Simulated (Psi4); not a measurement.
**B3LYP/6-31G(d) (spherical functions) run of GeH4 (germane)**

Aim: the vertical singlet–triplet gap of GeH4 (germane) at B3LYP/6-31G* (spherical functions), from 2 runs. 

Program for the calculation: Psi4 1.11.

## (1) The system as given

GeH4: 5 atoms, total charge 0, spin state singlet. As SMILES, `[GeH4]`. Geometry: relaxed at PBE0-D4/def2-TZVP.

Bond lengths: Ge1–H2 1.534 Å, Ge1–H3 1.534 Å, Ge1–H4 1.534 Å, Ge1–H5 1.534 Å. Angles: H2–Ge1–H3 109.5°, H2–Ge1–H4 109.5°, H2–Ge1–H5 109.5°, H3–Ge1–H4 109.5°, H3–Ge1–H5 109.5°, H4–Ge1–H5 109.5°.

## (2) A single-point energy at B3LYP/6-31G(d) (spherical functions)

Input file input.inp:

```
memory 1600 mb

molecule geom {
  Ge
  H 1 1.534034
  H 1 1.534065 2 109.4623
  H 1 1.534104 2 109.46631 3 -119.97844
  H 1 1.534155 2 109.48738 3 120.00406
  symmetry c1
}

set reference rks
set puream true
set e_convergence 1e-09
set d_convergence 1e-08
set scf_type pk
set dft_radial_points 99
set dft_spherical_points 590

e_tot, wfn = energy('b3lyp/6-31G*', return_wfn=True)
oeprop(wfn, 'MAYER_INDICES', 'WIBERG_LOWDIN_INDICES', 'DIPOLE')
```

Started as:

```sh
psi4 -i input.inp -o input.out -n 1
```

input.out:

```text
[...]
  Running in c1 symmetry.
[...]
  Nuclear repulsion =   45.420429690593423
[...]
  Multiplicity = 1
[...]
  Nalpha       = 18
  Nbeta        = 18
[...]
    Number of basis functions: 40
[...]
   @RKS iter   1: -2077.65911348756663   -1.84092e+00   6.71441e-02 DIIS/ADIIS
[...]
   @RKS iter   9: -2079.14815628466704   -4.54747e-13   2.45724e-09 DIIS
[...]
    Orbital Energies [Eh]
    ---------------------
    Doubly Occupied:
       1A   -398.727262     2A    -49.806673     3A    -44.329971
       4A    -44.329971     5A    -44.329971     6A     -6.236543
       7A     -4.406828     8A     -4.406828     9A     -4.406827
      10A     -1.210878    11A     -1.210878    12A     -1.210876
      13A     -1.208037    14A     -1.208037    15A     -0.565044
      16A     -0.344765    17A     -0.344740    18A     -0.344728
[...]
  @RKS Final Energy: -2079.14815628466704
   => Energetics <=
    Nuclear Repulsion Energy =             45.4204296905934228
    One-Electron Energy =               -2986.3651530059614743
    Two-Electron Energy =                 926.5607417797822336
    DFT Exchange-Correlation Energy =     -64.7641747490812634
    Empirical Dispersion Energy =           0.0000000000000000
    VV10 Nonlocal Energy =                  0.0000000000000000
    Total Energy =                      -2079.1481562846670386
[...]
 Multipole Moments:
 ------------------------------------------------------------------------------------
     Multipole            Electronic (a.u.)      Nuclear  (a.u.)        Total (a.u.)
 ------------------------------------------------------------------------------------
 L = 1.  Multiply by 2.5417464519 to convert [e a0] to [Debye]
 Dipole X            :          0.0005826           -0.0004491            0.0001335
 Dipole Y            :         -0.0005862            0.0004563           -0.0001299
 Dipole Z            :          0.0002007           -0.0001341            0.0000666
 Magnitude           :                                                    0.0001979
[...]
```

It took 8.1 s on 1 thread of Intel Xeon Platinum 8375C at 2.90GHz (Ice Lake), shared host; peak memory 0.51 GiB.

## (3) The triplet at the same level

Input file input.in:

```
memory 1600 mb

molecule m {
  0 3
  Ge
  H 1 1.534034
  H 1 1.534065 2 109.4623
  H 1 1.534104 2 109.46631 3 -119.97844
  H 1 1.534155 2 109.48738 3 120.00406
  symmetry c1
  no_reorient
  no_com
}

set basis 6-31G*
set reference uks
set puream true
set e_convergence 1e-09
set d_convergence 1e-08
set scf_type pk
set dft_radial_points 99
set dft_spherical_points 590
set maxiter 100

e, wfn = energy('b3lyp', return_wfn=True)
oeprop(wfn, 'WIBERG_LOWDIN_INDICES', 'DIPOLE', 'MAYER_INDICES', title='B3LYP')
```

Started as:

```sh
psi4 -i input.in -o input.out -n 1
```

input.out:

```text
[...]
  Running in c1 symmetry.
[...]
  Nuclear repulsion =   45.420429690593423
[...]
  Multiplicity = 3
[...]
  Nalpha       = 19
  Nbeta        = 17
[...]
    Number of basis functions: 40
[...]
   @UKS iter   1: -2077.42333789781151   -1.60514e+00   6.63894e-02 ADIIS/DIIS
[...]
   @UKS iter  20: -2078.82564808365260   -4.09273e-12   7.65248e-09 DIIS
[...]
   @S^2 Observed:                2.000949047E+00
[...]
    Orbital Energies [Eh]
    ---------------------
    Alpha Occupied:
       1A   -398.741844     2A    -49.822987     3A    -44.348599
       4A    -44.344890     5A    -44.344889     6A     -6.254552
       7A     -4.431538     8A     -4.421143     9A     -4.421141
      10A     -1.236913    11A     -1.230178    12A     -1.230174
      13A     -1.223030    14A     -1.223026    15A     -0.616557
      16A     -0.437374    17A     -0.365587    18A     -0.365572
      19A     -0.040017
    Alpha Virtual:
      20A      0.036345    21A      0.036371    22A      0.043679
      23A      0.139996    24A      0.151576    25A      0.161562
[...]
  @UKS Final Energy: -2078.82564808365260
   => Energetics <=
    Nuclear Repulsion Energy =             45.4204296905934228
    One-Electron Energy =               -2985.3982699117241282
    Two-Electron Energy =                 925.8970085521721103
    DFT Exchange-Correlation Energy =     -64.7448164146935738
    Empirical Dispersion Energy =           0.0000000000000000
    VV10 Nonlocal Energy =                  0.0000000000000000
    Total Energy =                      -2078.8256480836525952
[...]
 Multipole Moments:
 ------------------------------------------------------------------------------------
     Multipole            Electronic (a.u.)      Nuclear  (a.u.)        Total (a.u.)
 ------------------------------------------------------------------------------------
 L = 1.  Multiply by 2.5417464519 to convert [e a0] to [Debye]
 Dipole X            :          0.0001906           -0.0004491           -0.0002585
 Dipole Y            :          0.8686022            0.0004563            0.8690585
 Dipole Z            :         -0.3068129           -0.0001341           -0.3069470
 Magnitude           :                                                    0.9216720
[...]
```

It took 17 s on 1 thread of Intel Xeon Platinum 8375C at 2.90GHz (Ice Lake), shared host; peak memory 0.52 GiB.

## (4) What came out

Level: B3LYP/6-31G* (spherical functions).

| quantity | value |
| --- | --- |
| singlet: total energy | -2079.14816 Eh |
| singlet: dipole moment | 0.00 D |
| singlet: HOMO energy | -9.38 eV |
| singlet: LUMO energy | 1.57 eV |
| singlet: HOMO–LUMO gap | 10.95 eV |
| triplet: total energy | -2078.82565 Eh |
| triplet: dipole moment | 2.34 D |
| triplet: HOMO energy (highest over α and β) | -1.09 eV |
| triplet: ⟨S²⟩ | 2.001 |
| vertical energy of the triplet above the singlet | 8.776 eV |

**Reading.** At this shape the triplet lies 8.78 eV (847 kJ/mol) above the singlet.
